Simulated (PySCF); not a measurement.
# C₂H₆BFN₂: core binding energies at several levels of theory, part 2 of 4

PySCF 2.14.0. Atoms count from 0.

## 5. X-ray photoelectron lines: PBE0, X2C

Job settings and geometry (Å):

```
{"job": {"kind": "xps", "xc": "PBE0"}, "charge": 0, "multiplicity": 1}
C     -1.010091     0.884657    -0.205542
N     -0.567173    -0.126424     0.763215
B      0.925260    -0.750460     0.509670
F      1.069493    -1.705357     1.501798
C      1.899065     0.503177     0.671419
N      2.526158     1.474334     0.768247
H     -2.027207     1.234023     0.017640
H     -0.979772     0.445941    -1.210587
H     -0.310586     1.729674    -0.173906
H     -1.202533    -0.927629     0.775510
H     -0.573734     0.254571     1.713427
H      0.913537    -1.189830    -0.632412
```

Level: delta-SCF UKS PBE0, pcX-2 on the ionised atom, pcseg-1 elsewhere, spin-free X2C.

Output:

```text
ground state, core basis on atom 0 (C), 145 functions
  cycle   1  E = -313.81148768  |g| = 5.24e-01
  cycle   2  E = -313.72494883  |g| = 8.81e-01
  cycle   3  E = -313.86569591  |g| = 1.63e-01
  cycle   4  E = -313.87057115  |g| = 7.51e-02
  cycle   5  E = -313.87169955  |g| = 1.23e-02
  cycle   6  E = -313.87173368  |g| = 2.39e-03
  cycle   7  E = -313.87173482  |g| = 7.54e-04
  cycle   8  E = -313.87173497  |g| = 1.21e-04
  E(ground) = -313.87163501 Eh
hole in C 1s of atom 0
  cycle   1  E = -302.57407884  |g| = 1.51e+00
  cycle   2  E = -301.94921060  |g| = 1.75e+00
  cycle   3  E = -303.05542171  |g| = 3.67e-01
  cycle   4  E = -303.08132432  |g| = 2.80e-01
  cycle   5  E = -303.10838601  |g| = 9.46e-02
  cycle   6  E = -303.11190656  |g| = 3.86e-02
  cycle   7  E = -303.11247955  |g| = 5.00e-03
  cycle   8  E = -303.11249607  |g| = 1.87e-03
  cycle   9  E = -303.11250023  |g| = 9.82e-04
  cycle  10  E = -303.11250105  |g| = 4.56e-04
  E(ion) = -303.11242738 Eh   <S^2> = 0.7629   hole on atom = 1.000   binding energy = 292.773 eV
ground state, core basis on atom 1 (N), 145 functions
  cycle   1  E = -313.88291286  |g| = 7.32e-02
  cycle   2  E = -313.88286810  |g| = 2.34e-02
  cycle   3  E = -313.88284088  |g| = 2.62e-02
  cycle   4  E = -313.88296917  |g| = 5.24e-03
  cycle   5  E = -313.88297443  |g| = 4.08e-04
  E(ground) = -313.88265427 Eh
hole in N 1s of atom 1
  cycle   1  E = -298.21064845  |g| = 1.87e+00
  cycle   2  E = -297.76379202  |g| = 1.94e+00
  cycle   3  E = -298.83556088  |g| = 3.91e-01
  cycle   4  E = -298.83009297  |g| = 3.79e-01
  cycle   5  E = -298.89146244  |g| = 6.15e-02
  cycle   6  E = -298.89285043  |g| = 2.44e-02
  cycle   7  E = -298.89304636  |g| = 3.50e-03
  cycle   8  E = -298.89305352  |g| = 1.45e-03
  cycle   9  E = -298.89305560  |g| = 4.80e-04
  E(ion) = -298.89279577 Eh   <S^2> = 0.7610   hole on atom = 1.000   binding energy = 407.895 eV
ground state, core basis on atom 2 (B), 145 functions
  cycle   1  E = -313.86937226  |g| = 5.22e-02
  cycle   2  E = -313.86927846  |g| = 3.58e-02
  cycle   3  E = -313.86945368  |g| = 2.09e-02
  cycle   4  E = -313.86952142  |g| = 1.08e-02
  cycle   5  E = -313.86954510  |g| = 1.17e-03
  cycle   6  E = -313.86954580  |g| = 1.36e-04
  E(ground) = -313.86983343 Eh
hole in B 1s of atom 2
  cycle   1  E = -306.23408883  |g| = 1.18e+00
  cycle   2  E = -305.82337109  |g| = 1.40e+00
  cycle   3  E = -306.50154011  |g| = 5.59e-01
  cycle   4  E = -306.58584290  |g| = 3.38e-01
  cycle   5  E = -306.63423141  |g| = 6.51e-02
  cycle   6  E = -306.63577172  |g| = 1.99e-02
  cycle   7  E = -306.63590909  |g| = 4.91e-03
  cycle   8  E = -306.63592160  |g| = 1.47e-03
  cycle   9  E = -306.63592369  |g| = 9.45e-04
  cycle  10  E = -306.63592523  |g| = 3.89e-04
  E(ion) = -306.63617967 Eh   <S^2> = 0.7628   hole on atom = 1.000   binding energy = 196.838 eV
ground state, core basis on atom 3 (F), 145 functions
  cycle   1  E = -313.92126370  |g| = 1.10e-01
  cycle   2  E = -313.92116309  |g| = 4.03e-02
  cycle   3  E = -313.92113423  |g| = 4.30e-02
  cycle   4  E = -313.92138400  |g| = 3.02e-03
  cycle   5  E = -313.92138590  |g| = 1.39e-03
  cycle   6  E = -313.92138648  |g| = 1.61e-04
  E(ground) = -313.92142392 Eh
hole in F 1s of atom 3
  cycle   1  E = -287.63611731  |g| = 2.60e+00
  cycle   2  E = -287.78898730  |g| = 1.96e+00
  cycle   3  E = -288.48898619  |g| = 3.45e-01
  cycle   4  E = -288.43521601  |g| = 4.62e-01
  cycle   5  E = -288.53201948  |g| = 3.18e-02
  cycle   6  E = -288.53243259  |g| = 1.21e-02
  cycle   7  E = -288.53249338  |g| = 2.90e-03
  cycle   8  E = -288.53249665  |g| = 6.95e-04
  cycle   9  E = -288.53249749  |g| = 2.24e-04
  E(ion) = -288.53271053 Eh   <S^2> = 0.7549   hole on atom = 1.000   binding energy = 690.862 eV
ground state, core basis on atom 4 (C), 145 functions
  cycle   1  E = -313.87538274  |g| = 9.26e-02
  cycle   2  E = -313.87426556  |g| = 1.09e-01
  cycle   3  E = -313.87608064  |g| = 2.68e-02
  cycle   4  E = -313.87611085  |g| = 2.35e-02
  cycle   5  E = -313.87622822  |g| = 9.83e-04
  cycle   6  E = -313.87622728  |g| = 2.15e-04
  E(ground) = -313.87601946 Eh
hole in C 1s of atom 4
  cycle   1  E = -302.65915724  |g| = 1.50e+00
  cycle   2  E = -301.88664924  |g| = 1.88e+00
  cycle   3  E = -302.86389571  |g| = 9.02e-01
  cycle   4  E = -303.16896845  |g| = 1.95e-01
  cycle   5  E = -303.18628942  |g| = 4.75e-02
  cycle   6  E = -303.18734201  |g| = 1.87e-02
  cycle   7  E = -303.18758061  |g| = 6.99e-03
  cycle   8  E = -303.18771182  |g| = 4.70e-03
  cycle   9  E = -303.18780717  |g| = 3.04e-03
  cycle  10  E = -303.18782123  |g| = 1.05e-03
  cycle  11  E = -303.18782189  |g| = 2.47e-04
  E(ion) = -303.18752972 Eh   <S^2> = 0.8023   hole on atom = 1.000   binding energy = 290.849 eV
ground state, core basis on atom 5 (N), 145 functions
  cycle   1  E = -313.88423306  |g| = 7.60e-02
  cycle   2  E = -313.88345235  |g| = 6.72e-02
  cycle   3  E = -313.88368862  |g| = 5.82e-02
  cycle   4  E = -313.88440595  |g| = 1.03e-03
  cycle   5  E = -313.88440611  |g| = 3.62e-04
  E(ground) = -313.88415331 Eh
hole in N 1s of atom 5
  cycle   1  E = -298.34237630  |g| = 1.85e+00
  cycle   2  E = -297.55409258  |g| = 2.10e+00
  cycle   3  E = -298.88090530  |g| = 6.22e-01
  cycle   4  E = -298.99587651  |g| = 2.84e-01
  cycle   5  E = -299.02879515  |g| = 5.03e-02
  cycle   6  E = -299.03019874  |g| = 1.80e-02
  cycle   7  E = -299.03034891  |g| = 7.17e-03
  cycle   8  E = -299.03041468  |g| = 3.59e-03
  cycle   9  E = -299.03044972  |g| = 1.74e-03
  cycle  10  E = -299.03045586  |g| = 1.01e-03
  cycle  11  E = -299.03045585  |g| = 2.07e-04
  E(ion) = -299.03012403 Eh   <S^2> = 0.7858   hole on atom = 1.000   binding energy = 404.199 eV
```

It took 44 s on 1 thread of Arm Neoverse V1, shared host; peak memory 0.55 GiB.

Binding energies by hole, beside the orbital energy of the ground state; the difference holds orbital relaxation and, for a density functional, its self-interaction error:

```
     hole  stands for                       environment  ΔSCF (eV)  −ε (eV)   ⟨S²⟩
C1s on C0          C0         methyl carbon bonded to N     292.77    280.4  0.763
N1s on N1          N1  donor nitrogen of a Lewis adduct     407.89    394.6  0.761
B1s on B2          B2        boron bonded to C, F, N, H     196.84    185.7  0.763
F1s on F3          F3              fluorine bonded to B     690.86    673.5  0.755
C1s on C4          C4                    nitrile carbon     290.85    278.2  0.802
N1s on N5          N5                  nitrile nitrogen     404.20    391.0  0.786
```

## 6. Core holes by ΔSCF: PBE, X2C

Settings changed since step 5:

```diff
@@ -1,2 +1,2 @@
-{"job": {"kind": "xps", "xc": "PBE0"}, "charge": 0, "multiplicity": 1}
+{"job": {"kind": "xps", "xc": "PBE"}, "charge": 0, "multiplicity": 1}
 C     -1.010091     0.884657    -0.205542
```

Method: delta-SCF UKS PBE, pcX-2 on the ionised atom, pcseg-1 elsewhere, spin-free X2C.

Output:

```text
ground state, core basis on atom 0 (C), 145 functions
  cycle   1  E = -313.78753070  |g| = 5.53e-01
  cycle   2  E = -313.62050548  |g| = 1.11e+00
  cycle   3  E = -313.83472968  |g| = 3.08e-01
  cycle   4  E = -313.85408007  |g| = 1.20e-01
  cycle   5  E = -313.85704629  |g| = 2.72e-02
  cycle   6  E = -313.85718925  |g| = 7.04e-03
  cycle   7  E = -313.85719991  |g| = 1.86e-03
  cycle   8  E = -313.85720115  |g| = 4.53e-04
  E(ground) = -313.85710597 Eh
hole in C 1s of atom 0
  cycle   1  E = -302.57434631  |g| = 1.52e+00
  cycle   2  E = -298.74070771  |g| = 2.93e+00
  cycle   3  E = -302.52578424  |g| = 1.12e+00
  cycle   4  E = -302.83543289  |g| = 7.92e-01
  cycle   5  E = -303.03720792  |g| = 4.04e-01
  cycle   6  E = -303.10564109  |g| = 1.50e-01
  cycle   7  E = -303.11430462  |g| = 3.17e-02
  cycle   8  E = -303.11470347  |g| = 1.33e-02
  cycle   9  E = -303.11476551  |g| = 3.85e-03
  cycle  10  E = -303.11477053  |g| = 6.33e-04
  cycle  11  E = -303.11477082  |g| = 2.47e-04
  E(ion) = -303.11471400 Eh   <S^2> = 0.7606   hole on atom = 1.000   binding energy = 292.315 eV
ground state, core basis on atom 1 (N), 145 functions
  cycle   1  E = -313.86788446  |g| = 9.17e-02
  cycle   2  E = -313.86764137  |g| = 4.17e-02
  cycle   3  E = -313.86733208  |g| = 5.72e-02
  cycle   4  E = -313.86790472  |g| = 1.85e-02
  cycle   5  E = -313.86798090  |g| = 1.11e-03
  cycle   6  E = -313.86798170  |g| = 3.85e-04
  E(ground) = -313.86758834 Eh
hole in N 1s of atom 1
  cycle   1  E = -298.21039001  |g| = 1.88e+00
  cycle   2  E = -290.43913837  |g| = 3.67e+00
  cycle   3  E = -297.49790643  |g| = 1.57e+00
  cycle   4  E = -298.55459168  |g| = 8.51e-01
  cycle   5  E = -298.68705807  |g| = 6.51e-01
  cycle   6  E = -298.88771094  |g| = 1.04e-01
  cycle   7  E = -298.89265465  |g| = 4.43e-02
  cycle   8  E = -298.89317714  |g| = 1.92e-02
  cycle   9  E = -298.89330289  |g| = 3.04e-03
  cycle  10  E = -298.89330714  |g| = 9.39e-04
  cycle  11  E = -298.89330772  |g| = 2.24e-04
  E(ion) = -298.89301527 Eh   <S^2> = 0.7589   hole on atom = 1.000   binding energy = 407.479 eV
ground state, core basis on atom 2 (B), 145 functions
  cycle   1  E = -313.85451256  |g| = 6.23e-02
  cycle   2  E = -313.85408721  |g| = 5.34e-02
  cycle   3  E = -313.85414315  |g| = 5.06e-02
  cycle   4  E = -313.85453644  |g| = 2.78e-02
  cycle   5  E = -313.85470374  |g| = 3.06e-03
  cycle   6  E = -313.85470626  |g| = 4.38e-04
  E(ground) = -313.85508418 Eh
hole in B 1s of atom 2
  cycle   1  E = -306.23396090  |g| = 1.19e+00
  cycle   2  E = -304.71320827  |g| = 2.14e+00
  cycle   3  E = -306.29944833  |g| = 8.69e-01
  cycle   4  E = -306.46681952  |g| = 6.20e-01
  cycle   5  E = -306.63307329  |g| = 1.27e-01
  cycle   6  E = -306.63953945  |g| = 4.65e-02
  cycle   7  E = -306.64022665  |g| = 1.75e-02
  cycle   8  E = -306.64034662  |g| = 3.80e-03
  cycle   9  E = -306.64035192  |g| = 1.57e-03
  cycle  10  E = -306.64035275  |g| = 3.36e-04
  E(ion) = -306.64068472 Eh   <S^2> = 0.7611   hole on atom = 1.000   binding energy = 196.314 eV
ground state, core basis on atom 3 (F), 145 functions
  cycle   1  E = -313.90581563  |g| = 1.38e-01
  cycle   2  E = -313.90532178  |g| = 6.89e-02
  cycle   3  E = -313.90489315  |g| = 8.77e-02
  cycle   4  E = -313.90596596  |g| = 1.33e-02
  cycle   5  E = -313.90600125  |g| = 3.53e-03
  cycle   6  E = -313.90600589  |g| = 4.76e-04
  E(ground) = -313.90605395 Eh
hole in F 1s of atom 3
  cycle   1  E = -287.62551301  |g| = 2.62e+00
  cycle   2  E = -287.31906414  |g| = 2.37e+00
  cycle   3  E = -288.28403787  |g| = 7.50e-01
  cycle   4  E = -288.07659218  |g| = 9.52e-01
  cycle   5  E = -288.51953230  |g| = 1.17e-01
  cycle   6  E = -288.52487561  |g| = 5.39e-02
  cycle   7  E = -288.52619162  |g| = 1.37e-02
  cycle   8  E = -288.52627417  |g| = 3.13e-03
  cycle   9  E = -288.52627781  |g| = 8.72e-04
  cycle  10  E = -288.52627882  |g| = 3.55e-04
  E(ion) = -288.52655560 Eh   <S^2> = 0.7539   hole on atom = 1.000   binding energy = 690.611 eV
ground state, core basis on atom 4 (C), 145 functions
  cycle   1  E = -313.86065608  |g| = 1.00e-01
  cycle   2  E = -313.85736390  |g| = 1.52e-01
  cycle   3  E = -313.86057652  |g| = 6.43e-02
  cycle   4  E = -313.86093656  |g| = 5.07e-02
  cycle   5  E = -313.86146926  |g| = 2.49e-03
  cycle   6  E = -313.86146938  |g| = 7.23e-04
  cycle   7  E = -313.86146930  |g| = 1.61e-04
  E(ground) = -313.86123353 Eh
hole in C 1s of atom 4
  cycle   1  E = -302.66029893  |g| = 1.51e+00
  cycle   2  E = -300.64468545  |g| = 2.43e+00
  cycle   3  E = -303.01338170  |g| = 6.66e-01
  cycle   4  E = -303.11387089  |g| = 4.80e-01
  cycle   5  E = -303.16618713  |g| = 2.50e-01
  cycle   6  E = -303.18327599  |g| = 1.32e-01
  cycle   7  E = -303.19161362  |g| = 2.12e-02
  cycle   8  E = -303.19179895  |g| = 9.06e-03
  cycle   9  E = -303.19183826  |g| = 2.86e-03
  cycle  10  E = -303.19184686  |g| = 1.35e-03
  cycle  11  E = -303.19184870  |g| = 6.15e-04
  cycle  12  E = -303.19184921  |g| = 2.43e-04
  E(ion) = -303.19150087 Eh   <S^2> = 0.7781   hole on atom = 1.000   binding energy = 290.338 eV
ground state, core basis on atom 5 (N), 145 functions
  cycle   1  E = -313.86946573  |g| = 9.54e-02
  cycle   2  E = -313.86625878  |g| = 1.27e-01
  cycle   3  E = -313.86745232  |g| = 1.03e-01
  cycle   4  E = -313.86974628  |g| = 3.92e-03
  cycle   5  E = -313.86975014  |g| = 1.15e-03
  cycle   6  E = -313.86974971  |g| = 3.76e-04
  E(ground) = -313.86945964 Eh
hole in N 1s of atom 5
  cycle   1  E = -298.34377683  |g| = 1.86e+00
  cycle   2  E = -294.32049820  |g| = 3.25e+00
  cycle   3  E = -298.49145842  |g| = 1.15e+00
  cycle   4  E = -298.78528189  |g| = 8.24e-01
  cycle   5  E = -298.95542642  |g| = 4.27e-01
  cycle   6  E = -299.02879743  |g| = 7.13e-02
  cycle   7  E = -299.03170376  |g| = 2.94e-02
  cycle   8  E = -299.03202308  |g| = 1.08e-02
  cycle   9  E = -299.03207166  |g| = 3.78e-03
  cycle  10  E = -299.03207783  |g| = 1.47e-03
  cycle  11  E = -299.03207931  |g| = 4.41e-04
  E(ion) = -299.03169239 Eh   <S^2> = 0.7730   hole on atom = 1.000   binding energy = 403.756 eV
```

It took 25 s on 1 thread of Arm Neoverse V1, shared host; peak memory 0.55 GiB.

Binding energies by hole, beside the orbital energy of the ground state; the difference holds orbital relaxation and, for a density functional, its self-interaction error:

```csv
hole,stands for,environment,ΔSCF (eV),−ε (eV),⟨S²⟩
C1s on C0,C0,methyl carbon bonded to N,292.32,271.1,0.761
N1s on N1,N1,donor nitrogen of a Lewis adduct,407.48,383.6,0.759
B1s on B2,B2,"boron bonded to C, F, N, H",196.31,178.0,0.761
F1s on F3,F3,fluorine bonded to B,690.61,659.5,0.754
C1s on C4,C4,nitrile carbon,290.34,268.9,0.778
N1s on N5,N5,nitrile nitrogen,403.76,380.0,0.773
```

(Part 2 of 4 ends here.)
